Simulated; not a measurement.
# GaH2Cl (SMILES [H][Ga]([H])[Cl]): B2PLYP/STO-3G

What is the vertical singlet–triplet gap of GaH2Cl at B2PLYP/STO-3G? 

Program for the calculation: unnamed code.

77 further runs of the same task are left out: 31 that didn't finish, 46 set aside as unsound or not needed.

## 1. The structure to begin with

GaH2Cl has 4 atoms, charge 0, and is taken as a singlet. SMILES: `[H][Ga]([H])[Cl]`. Geometry: a GFN2-xTB relaxation, a rough one for these elements and not checked as a minimum.

Bond lengths: Ga1–Cl4 2.069 Å, Ga1–H2 1.564 Å, Ga1–H3 1.564 Å. Angles: H2–Ga1–Cl4 121.1°, H3–Ga1–Cl4 121.1°, H2–Ga1–H3 117.7°.

## 2. The energy at B2PLYP/STO-3G

in.yaml reads:

```yaml
crystal:
  periodic: [false, false, false]
  atoms:
    - {symbol: Ga, position_ang: [0.057870, 0.096670, -0.000620]}
    - {symbol: H, position_ang: [1.622030, 0.103190, 0.012100]}
    - {symbol: H, position_ang: [-0.675260, 1.478330, -0.019590]}
    - {symbol: Cl, position_ang: [-1.004640, -1.678190, 0.008110]}
basis:
  gaussian: {orbitals: STO-3G}
hamiltonian: {xc: {name: B2PLYP}}
correlation: {frozen_orbitals: {Cl: 5, Ga: 9, H: 0}}
accuracy: high
```

The run is started by

```sh
$ dft run in.yaml --threads 1 --pin off --max-ram 2610MiB --events-out events.jsonl --progress --plain --runs-dir runs
```

Log:

```text
Warning: RAYON_NUM_THREADS=1 ignored (pool sized by the plan → 1); use --threads N
Functional definition: B2PLYP
  name "B2PLYP"
  parameter a = 0.53
  parameter c = 0.27
  exchange = (1 - a)*b88_x + a*exact_x
  correlation = (1 - c)*lyp_c + c*(mp2_os + mp2_ss)
433 factors; integrals over basis functions are off by at most 4.9e-8 eV
mean field evaluation 1: about -64033.0006 eV, gradient 2.2e2 eV
mean field evaluation 2: about -64033.0479 eV, gradient 2.2e2 eV
mean field evaluation 4: about -64163.2575 eV, gradient 2.2e1 eV
mean field evaluation 8: about -64167.0699 eV, gradient 2.7e-1 eV
mean field evaluation 16: about -64167.0527 eV, gradient 5.6e-3 eV
mean field evaluation 32: about -64167.0527 eV, gradient 1.8e-6 eV
mean field evaluation 64: about -64157.9204 eV, gradient 5.4e1 eV
mean field evaluation 96: about -64089.9485 eV, gradient 7.9e1 eV
mean field evaluation 128: about -64167.0756 eV, gradient 1.7e-1 eV
mean field -64167.05274896 eV, -2358.0956945339 hartree, gradient 8.6e-8 eV, S^2 0.000000; 8 other end points of the search recorded, 0 dependent functions left out; unrestricted orbitals would lower it
14 core orbitals not correlated: weight in the atoms' cores, before any rotation towards them, 1.000 or more for the frozen orbitals, at most 0.000 for the correlated occupied ones
reference -64167.05276629 eV, -2358.0956951705 hartree; 11, 11 occupied and 4, 4 virtual orbitals, 433 factors
second order -2.89784521 eV of doubles, -0.00000000 eV of singles
Total energy: -64167.83518449 eV, -2358.1244485092 hartree
```

It took 1.6 s on 1 thread of AMD EPYC 9R45 (Zen 5), shared host; peak memory 0.13 GiB.

## 3. The triplet at the same level

job.yaml reads:

```yaml
crystal:
  periodic: [false, false, false]
  atoms:
    - {symbol: Ga, position_ang: [0.057870, 0.096670, -0.000620]}
    - {symbol: H, position_ang: [1.622030, 0.103190, 0.012100]}
    - {symbol: H, position_ang: [-0.675260, 1.478330, -0.019590]}
    - {symbol: Cl, position_ang: [-1.004640, -1.678190, 0.008110]}
basis:
  gaussian:
    orbitals: STO-3G
magnetization:
  spin_polarized: true
  initial_magnetization: 2
hamiltonian:
  xc: {name: B2PLYP}
correlation:
  frozen_orbitals: {Cl: 5, Ga: 9, H: 0}
accuracy: high
```

The run is started by

```sh
$ dft run job.yaml --threads 1 --pin off --max-ram 2610MiB --events-out events.jsonl --progress --plain --runs-dir runs
```

Log, cut to the lines that bear on the results:

```text
Warning: RAYON_NUM_THREADS=1 ignored (pool sized by the plan → 1); use --threads N
[... 2 set-up lines as earlier in the session ...]
[...]
433 factors; integrals over basis functions are off by at most 4.9e-8 eV
[...]
mean field -64167.50761700 eV, -2358.1124106260 hartree, gradient 7.7e-8 eV, S^2 2.009259; 7 other end points of the search recorded, 0 dependent functions left out
14 core orbitals not correlated: weight in the atoms' cores, before any rotation towards them, 0.999 or more for the frozen orbitals, at most 0.001 for the correlated occupied ones
reference -64167.50763440 eV, -2358.1124112653 hartree; 12, 10 occupied and 3, 5 virtual orbitals, 433 factors
second order -1.33273122 eV of doubles, -0.00000000 eV of singles
Total energy: -64167.86747183 eV, -2358.1256350469 hartree
```

Wall time 5.4 s (1 thread of AMD EPYC 9R45 (Zen 5), shared host); peak memory 0.18 GiB.

## 4. Summary of results

Level: B2PLYP/STO-3G, 14 core orbitals frozen.

| quantity | value |
| --- | --- |
| singlet: total energy | -2358.12445 Eh |
| triplet: total energy | -2358.12564 Eh |
| triplet: ⟨S²⟩ | 2.009 |
| vertical energy of the triplet above the singlet | -0.032 eV |

In words: At this shape the triplet lies 0.03 eV (0.7 kcal/mol) below the singlet. In a minimal basis such a difference can be off by several eV, whatever the method. The restricted solution (singlet) is unstable to spin breaking: an unrestricted one lies lower.
